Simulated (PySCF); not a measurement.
# C₄MnN₄Se₄ (-2): ligand-field states, spin distribution

What do calculations give for the ligand-field states, spin distribution of C₄MnN₄Se₄ (-2)?

Computed with PySCF 2.14.0 and routines of our own; the level stands in each step. Atoms count from 0.

## 1. The system as given

13 atoms, charge -2, states of the metal's open shell are computed; geometry from: model start, shaken.

## 2. Optimising the geometry at PBE0-D3(BJ)/def2-SVP

Job settings and geometry (Å):

```
{"job": {"xc": "PBE0", "basis": "def2-SVP", "d3": "d3bj", "grid": 1, "maxiter": 45, "solvent": "water", "kind": "geom"}, "charge": -2, "metal": "Mn", "open_shell": "d5"}
Mn     0.000020     0.004480    -0.004110
N      1.193300     1.199840     1.191790
C      1.883060     1.902270     1.874780
Se     2.900540     2.917190     2.915200
N     -1.205080    -1.220620     1.206220
C     -1.871730    -1.902330     1.875300
Se    -2.938360    -2.929190     2.882220
N     -1.210190     1.187650    -1.202590
C     -1.879810     1.879360    -1.919910
Se    -2.917930     2.909120    -2.908150
N      1.183710    -1.213830    -1.221340
C      1.870030    -1.866250    -1.894280
Se     2.909360    -2.896580    -2.918600
```

Launch:

```sh
> OMP_NUM_THREADS=1 python lf_run.py task.json out
```

One launch serves the whole session: the jobs run in the order shown.

Output:

```text
step   0  E = -11125.76739891  max force = 0.029910
step   1  E = -11125.77087650  max force = 0.004002
step   2  E = -11125.77102408  max force = 0.001366
step   3  E = -11125.77104582  max force = 0.000739
step   4  E = -11125.77104998  max force = 0.000465
step   5  E = -11125.77105187  max force = 0.000289
optimisation converged
```

Wall time 27 min (1 thread of Arm Neoverse V2, shared host); peak memory 2.5 GiB.

Along the way:

```csv
step,energy from step 0 (eV),largest force component (eV/Å)
0,0.0000,1.5380
1,-0.0946,0.2058
2,-0.0986,0.0702
3,-0.0992,0.0380
4,-0.0994,0.0239
5,-0.0994,0.0149
```

Close pairs (by a distance rule), those that changed most:

```csv
bond,before (Å),after (Å),change (Å)
Mn0–N4,2.102,2.062,-0.040
Mn0–N10,2.090,2.061,-0.029
N7–C8,1.201,1.178,-0.023
C5–Se6,1.791,1.769,-0.021
N1–C2,1.198,1.178,-0.020
C11–Se12,1.786,1.769,-0.017
N10–C11,1.162,1.178,+0.016
N4–C5,1.165,1.178,+0.013
```

Final coordinates:

```
Mn   -0.01754   -0.00771    0.00105
N     1.17285    1.17875    1.19421
C     1.85376    1.86471    1.86772
Se    2.87682    2.89572    2.87744
N    -1.20517   -1.20749    1.18454
C    -1.88307   -1.89403    1.86026
Se   -2.89787   -2.92657    2.87722
N    -1.20753    1.18473   -1.18790
C    -1.86693    1.87030   -1.88287
Se   -2.85466    2.89829   -2.93025
N     1.16960   -1.19157   -1.19682
C     1.86596   -1.85149   -1.88017
Se    2.91069   -2.84253   -2.90790
```

```csv
at the end point,value
point group (found at 0.08 Å tolerance),C3v
"rotational constants (GHz, main isotopes)","0.087, 0.086, 0.086"
⟨S²⟩,8.759
```

## 3. Ligand-field states: state-averaged CASSCF in water

Job settings and geometry (Å):

```
{"job": {"kind": "lf", "basis": {"metal": "x2c-TZVPall", "ligand": "x2c-SVPall"}, "nevpt": true, "solvent": "water"}, "charge": -2, "metal": "Mn", "open_shell": "d5"}
Mn     0.000000     0.000000     0.000000
N      1.188999     1.190537     1.190537
C      1.853295     1.878399     1.878399
Se     2.849489     2.912068     2.912068
N      1.190318    -1.190318    -1.190318
C      1.870381    -1.870381    -1.870381
Se     2.891833    -2.891833    -2.891833
N     -1.190537    -1.188999     1.190537
C     -1.878399    -1.853295     1.878399
Se    -2.912068    -2.849489     2.912068
N     -1.190537     1.190537    -1.188999
C     -1.878399     1.878399    -1.853295
Se    -2.912068     2.912068    -2.849489
```

With the program's defaults for keys left out, this is: state-averaged CASSCF of the metal d shell, SC-NEVPT2 on the averaged canonical orbitals, state-interaction spin-orbit coupling.

Output:

```text
basis functions 288, electrons 215, active (5e, 5o)
stage 1: DIIS on the effective Fock matrix, level shift 0.30
cycle   1  E = -11231.6335097781  dE = -1.123e+04  max|g| = 2.709e+00
cycle   2  E = -11235.5464031160  dE = -3.913e+00  max|g| = 1.614e+00
cycle   3  E = -11236.7692873589  dE = -1.223e+00  max|g| = 1.170e+00
cycle   4  E = -11237.3407141488  dE = -5.714e-01  max|g| = 1.639e-01
cycle   5  E = -11237.4253677923  dE = -8.465e-02  max|g| = 8.979e-02
cycle   6  E = -11237.4459497631  dE = -2.058e-02  max|g| = 4.138e-02
cycle   7  E = -11237.4434542463  dE =  2.496e-03  max|g| = 6.963e-02
cycle   8  E = -11237.4367979180  dE =  6.656e-03  max|g| = 7.618e-02
cycle   9  E = -11237.4235466619  dE =  1.325e-02  max|g| = 1.352e-01
cycle  10  E = -11237.3598435917  dE =  6.370e-02  max|g| = 2.450e-01
cycle  11  E = -11237.1403090765  dE =  2.195e-01  max|g| = 4.191e-01
cycle  12  E = -11236.5073999224  dE =  6.329e-01  max|g| = 9.476e-01
cycle  13  E = -11235.0051017058  dE =  1.502e+00  max|g| = 1.431e+00
cycle  14  E = -11233.2230088665  dE =  1.782e+00  max|g| = 2.047e+00
cycle  15  E = -11231.7674950316  dE =  1.456e+00  max|g| = 2.166e+00
stage 2: quasi-Newton rotations from the point of smallest gradient
cycle  17  E = -11237.4507930126  dE = -4.843e-03  max|g| = 4.810e-02
cycle  18  E = -11237.4520816401  dE = -1.289e-03  max|g| = 1.310e-02
cycle  19  E = -11237.4522262119  dE = -1.446e-04  max|g| = 1.434e-03
cycle  20  E = -11237.4522395651  dE = -1.335e-05  max|g| = 6.463e-04
cycle  21  E = -11237.4522407907  dE = -1.226e-06  max|g| = 3.274e-04
cycle  22  E = -11237.4522410373  dE = -2.466e-07  max|g| = 7.616e-05
cycle  23  E = -11237.4522410602  dE = -2.287e-08  max|g| = 3.218e-05
cycle  24  E = -11237.4522410629  dE = -2.739e-09  max|g| = 5.771e-06
converged average energy = -11237.4522410629

 mult deg   label        CASSCF/cm-1   NEVPT2/cm-1
   6   1   6A1                 0.0           0.0
   4   2   4E              27429.8       23775.5
   4   1   4A2             27431.6       23779.4
   4   1   4A1             29031.9       26117.7
   4   2   4E              29033.7       26121.1
   4   1   4A1             29484.3       26792.2
   4   2   4E              29768.6       27032.6
   4   2   4E              35883.0       30994.6
   4   1   4A1             35888.8       31001.6
   4   2   4E              37023.4       32346.3
   4   1   4A2             36309.4       32573.2
   4   2   4E              36313.4       32582.5
   2   2   2E              38901.9       34124.9
   2   1   2A1             38906.3       34133.7
   2   1   2A2             40268.7       36266.0
   2   2   2E              40612.7       36889.8
   2   1   2A2             40614.1       36892.6
   2   1   2A1             41365.4       37784.8
   2   2   2E              41369.5       37791.5
   2   2   2E              41785.3       38405.6
   2   1   2A1             42106.5       39103.4
   2   2   2E              45214.2       39744.3
   2   1   2A1             45215.4       39745.2
   2   2   2E              46993.1       40827.3
   2   1   2A2             48465.5       42582.0
   2   2   2E              48465.2       42583.6
   4   1   4A2             49730.8       43298.3
   4   1   4A2             49772.1       43376.9
   4   2   4E              49785.8       43399.3
   2   1   2A1             49946.6       44177.2
   2   2   2E              49946.4       44177.6
   2   1   2A2             49879.7       44599.0
   4   1   4A1             50678.5       44656.4
   4   2   4E              50684.1       44665.7
   2   2   2E              51469.5       45925.4
   2   1   2A2             51473.1       45929.9
   2   2   2E              52317.0       46546.7
   2   1   2A1             52963.1       46680.0
   2   1   2A2             52667.9       47522.5
   2   2   2E              52675.2       47532.9
   2   1   2A1             54045.5       48624.6
   2   2   2E              54049.2       48625.6
   2   2   2E              54625.1       49028.3
   2   1   2A2             54627.6       49031.3
   2   2   2E              54698.1       49153.2
   2   1   2A1             56188.4       50393.2
   2   2   2E              56196.6       50398.2
   2   1   2A1             57253.7       50991.7
   2   2   2E              57250.9       50996.0
   2   1   2A2             58058.1       50998.1
   2   2   2E              58060.0       50999.4
   2   1   2A2             58257.3       51466.4
   2   1   2A1             63261.1       54334.2
   2   2   2E              70509.0       60912.0
   2   1   2A1             71110.4       61711.8
   2   2   2E              71110.5       61712.6
   2   2   2E              77676.0       67467.0
   2   2   2E              77832.2       67819.9
   2   1   2A2             77834.7       67822.8
   2   1   2A1             78124.3       68203.1

spin-orbit levels / cm-1
      0.00  x6  6A1 1.00
  23747.85  x2  4E 0.73 4A2 0.27
  23755.83  x2  4E 0.89 4A2 0.11
  23757.48  x2  4A2 0.51 4E 0.49
  23781.95  x2  4E 0.72 4A2 0.27
  23789.58  x2  4E 0.65 4A2 0.35
  23790.23  x2  4E 0.51 4A2 0.49
  26080.50  x2  4A1 0.54 4E 0.45
  26082.56  x2  4E 0.58 4A1 0.42
  26083.40  x2  4E 0.92 4A1 0.08
  26141.53  x2  4A1 0.58 4E 0.42
  26143.34  x2  4E 0.93 4A1 0.06
  26173.99  x2  4E 0.68 4A1 0.31
  26790.22  x2  4A1 1.00
  26790.25  x2  4A1 1.00
  27028.90  x2  4E 1.00
  27031.43  x2  4E 1.00
  27031.45  x2  4E 1.00
  27033.30  x2  4E 1.00
  30811.21  x2  4E 0.67 4A1 0.31
  30878.57  x2  4E 0.93 4A1 0.03
  30883.16  x2  4A1 0.59 4E 0.37
  31017.24  x4  4E 0.63 4A1 0.32 4E 0.03
  31084.07  x2  4E 0.63 4A1 0.35
  32080.54  x2  4E 0.66 4E 0.22 4A2 0.11
  32186.61  x2  4E 0.72 4E 0.16 4A2 0.11
  32187.95  x2  4E 0.72 4E 0.19 4A2 0.07
```

Run time: 1.8 min. Hardware: 1 thread of Arm Neoverse V2, shared host; peak memory 1.5 GiB.

Key values:

```csv
quantity,value
spin-orbit constant ζ,304 cm⁻¹
```

Powder susceptibility:

```csv
T (K),χT (cm³ K/mol),μ(eff)
2,4.386,5.92
5,4.386,5.92
10,4.386,5.92
20,4.386,5.92
30,4.386,5.92
50,4.386,5.92
75,4.386,5.92
100,4.386,5.92
150,4.386,5.92
200,4.386,5.92
250,4.386,5.92
300,4.386,5.92
```

Orbitals, density, ELF and potential are computed afterwards from the orbital file.

The spin density lies nearest to Mn0 95 %.

## 4. Spin distribution: unrestricted DFT, spin states

The job, as its differences from that of step 3:

```diff
@@ -1,2 +1,2 @@
-{"job": {"kind": "lf", "basis": {"metal": "x2c-TZVPall", "ligand": "x2c-SVPall"}, "nevpt": true, "solvent": "water"}, "charge": -2, "metal": "Mn", "open_shell": "d5"}
+{"job": {"kind": "spin", "xc": "TPSSh"}, "charge": -2, "metal": "Mn", "open_shell": "d5"}
 Mn     0.000000     0.000000     0.000000
```

Method: unrestricted DFT energies of the spin multiplicities at one geometry, beside CASSCF and NEVPT2 of the metal shell.

Output, cut to the lines that bear on the results:

```text
multiplicity 6
final grid: 154352 points
cycle   1  E = -11247.9700928223  dE = -7.226e-02  |g| = 3.254e-01  |ddm| = 8.334e-01
cycle   2  E = -11247.9076194620  dE =  6.247e-02  |g| = 4.678e-01  |ddm| = 6.412e-01
cycle   3  E = -11248.0005796539  dE = -9.296e-02  |g| = 9.800e-02  |ddm| = 4.561e-01
cycle   4  E = -11248.0041218657  dE = -3.542e-03  |g| = 3.737e-02  |ddm| = 8.343e-02
cycle   5  E = -11248.0048252940  dE = -7.034e-04  |g| = 8.881e-03  |ddm| = 4.565e-02
cycle   6  E = -11248.0048579581  dE = -3.266e-05  |g| = 3.608e-03  |ddm| = 7.993e-03
cycle   7  E = -11248.0048638096  dE = -5.851e-06  |g| = 1.695e-03  |ddm| = 4.006e-03
cycle   8  E = -11248.0048658874  dE = -2.078e-06  |g| = 4.996e-04  |ddm| = 2.291e-03
cycle   9  E = -11248.0048664402  dE = -5.527e-07  |g| = 2.268e-04  |ddm| = 1.851e-03
converged SCF energy = -11248.0048664402
multiplicity 2
final grid: 154352 points
cycle   1  E = -11247.8619989624  dE = -1.053e-01  |g| = 3.356e-01  |ddm| = 9.251e-01
cycle   2  E = -11247.7909071841  dE =  7.109e-02  |g| = 4.946e-01  |ddm| = 6.604e-01
cycle   3  E = -11247.8865447501  dE = -9.564e-02  |g| = 1.969e-01  |ddm| = 4.892e-01
cycle   4  E = -11247.9000989724  dE = -1.355e-02  |g| = 7.065e-02  |ddm| = 1.543e-01
cycle   5  E = -11247.9032693985  dE = -3.170e-03  |g| = 2.693e-02  |ddm| = 7.895e-02
cycle   6  E = -11247.9046074637  dE = -1.338e-03  |g| = 2.016e-02  |ddm| = 4.758e-02
cycle   7  E = -11247.9049492215  dE = -3.418e-04  |g| = 1.981e-02  |ddm| = 1.253e-02
cycle   8  E = -11247.9033521098  dE =  1.597e-03  |g| = 1.969e-02  |ddm| = 5.901e-02
cycle   9  E = -11247.9039479833  dE = -5.959e-04  |g| = 1.990e-02  |ddm| = 2.205e-02
cycle  10  E = -11247.8972218706  dE =  6.726e-03  |g| = 2.028e-02  |ddm| = 3.113e-01
[... 18 cycles left out ...]
cycle  29  E = -11247.8965200350  dE = -1.009e-05  |g| = 2.744e-03  |ddm| = 7.596e-03
cycle  30  E = -11247.8964871652  dE =  3.287e-05  |g| = 3.155e-03  |ddm| = 9.287e-03
cycle  31  E = -11247.8964078294  dE =  7.934e-05  |g| = 1.806e-03  |ddm| = 5.329e-02
cycle  32  E = -11247.8964045133  dE =  3.316e-06  |g| = 1.667e-03  |ddm| = 7.914e-03
cycle  33  E = -11247.8964022550  dE =  2.258e-06  |g| = 1.093e-03  |ddm| = 1.057e-02
cycle  34  E = -11247.8964040351  dE = -1.780e-06  |g| = 9.438e-04  |ddm| = 5.285e-03
cycle  35  E = -11247.8964070058  dE = -2.971e-06  |g| = 8.784e-04  |ddm| = 3.797e-03
cycle  36  E = -11247.8964097324  dE = -2.727e-06  |g| = 7.099e-04  |ddm| = 4.873e-03
cycle  37  E = -11247.8964144829  dE = -4.750e-06  |g| = 7.420e-04  |ddm| = 5.493e-03
cycle  38  E = -11247.8964153838  dE = -9.009e-07  |g| = 7.641e-04  |ddm| = 2.852e-03
converged SCF energy = -11247.8964153838
```

Run time: 9 min. Hardware: 1 thread of Arm Neoverse V2, shared host; peak memory 1.7 GiB.

## 5. Spin distribution: unrestricted DFT, spin states

The job, as its differences from that of step 4:

```diff
@@ -1,2 +1,2 @@
-{"job": {"kind": "spin", "xc": "TPSSh"}, "charge": -2, "metal": "Mn", "open_shell": "d5"}
+{"job": {"kind": "spin", "xc": "B3LYP"}, "charge": -2, "metal": "Mn", "open_shell": "d5"}
 Mn     0.000000     0.000000     0.000000
```

With the program's defaults for keys left out, this is: unrestricted DFT energies of the spin multiplicities at one geometry, beside CASSCF and NEVPT2 of the metal shell.

Output, cut to the lines that bear on the results:

```text
multiplicity 6
final grid: 154352 points
cycle   1  E = -11248.3998546272  dE = -7.873e-02  |g| = 2.769e-01  |ddm| = 9.379e-01
cycle   2  E = -11248.3690631964  dE =  3.079e-02  |g| = 3.601e-01  |ddm| = 5.262e-01
cycle   3  E = -11248.4248632265  dE = -5.580e-02  |g| = 5.817e-02  |ddm| = 3.529e-01
cycle   4  E = -11248.4261819860  dE = -1.319e-03  |g| = 2.454e-02  |ddm| = 5.139e-02
cycle   5  E = -11248.4264627248  dE = -2.807e-04  |g| = 5.965e-03  |ddm| = 2.829e-02
cycle   6  E = -11248.4264862762  dE = -2.355e-05  |g| = 1.208e-03  |ddm| = 7.648e-03
cycle   7  E = -11248.4264885677  dE = -2.292e-06  |g| = 1.090e-03  |ddm| = 2.850e-03
cycle   8  E = -11248.4264895723  dE = -1.005e-06  |g| = 5.175e-04  |ddm| = 1.800e-03
cycle   9  E = -11248.4264899509  dE = -3.786e-07  |g| = 1.565e-04  |ddm| = 1.542e-03
converged SCF energy = -11248.4264899509
multiplicity 2
final grid: 154352 points
cycle   1  E = -11248.2853533423  dE = -1.071e-01  |g| = 2.772e-01  |ddm| = 9.829e-01
cycle   2  E = -11248.2510826099  dE =  3.427e-02  |g| = 3.680e-01  |ddm| = 5.293e-01
cycle   3  E = -11248.3083629634  dE = -5.728e-02  |g| = 1.178e-01  |ddm| = 3.668e-01
cycle   4  E = -11248.3130360846  dE = -4.673e-03  |g| = 4.201e-02  |ddm| = 8.715e-02
cycle   5  E = -11248.3141075044  dE = -1.071e-03  |g| = 1.470e-02  |ddm| = 4.964e-02
cycle   6  E = -11248.3147379874  dE = -6.305e-04  |g| = 1.277e-02  |ddm| = 3.693e-02
cycle   7  E = -11248.3151472933  dE = -4.093e-04  |g| = 1.129e-02  |ddm| = 2.130e-02
cycle   8  E = -11248.3138530507  dE =  1.294e-03  |g| = 9.911e-03  |ddm| = 7.631e-02
cycle   9  E = -11248.3127086157  dE =  1.144e-03  |g| = 8.914e-03  |ddm| = 1.368e-01
cycle  10  E = -11248.3127639139  dE = -5.530e-05  |g| = 4.096e-03  |ddm| = 1.020e-02
[... 19 cycles left out ...]
cycle  30  E = -11248.3127329063  dE = -1.918e-06  |g| = 1.038e-03  |ddm| = 2.314e-03
cycle  31  E = -11248.3127380125  dE = -5.106e-06  |g| = 8.972e-04  |ddm| = 3.902e-03
cycle  32  E = -11248.3127370009  dE =  1.012e-06  |g| = 8.920e-04  |ddm| = 7.110e-04
cycle  33  E = -11248.3127355792  dE =  1.422e-06  |g| = 9.001e-04  |ddm| = 1.297e-03
cycle  34  E = -11248.3127328526  dE =  2.727e-06  |g| = 8.573e-04  |ddm| = 3.000e-03
cycle  35  E = -11248.3127308133  dE =  2.039e-06  |g| = 8.298e-04  |ddm| = 3.237e-03
cycle  36  E = -11248.3127322070  dE = -1.394e-06  |g| = 8.277e-04  |ddm| = 1.460e-03
cycle  37  E = -11248.3127357964  dE = -3.589e-06  |g| = 8.281e-04  |ddm| = 4.160e-03
cycle  38  E = -11248.3127405634  dE = -4.767e-06  |g| = 8.419e-04  |ddm| = 3.605e-03
cycle  39  E = -11248.3127398666  dE =  6.968e-07  |g| = 8.456e-04  |ddm| = 5.443e-04
converged SCF energy = -11248.3127398666
```

Wall time 7.6 min (1 thread of Arm Neoverse V2, shared host); peak memory 1.7 GiB.

(Part 1 of 2 ends here.)
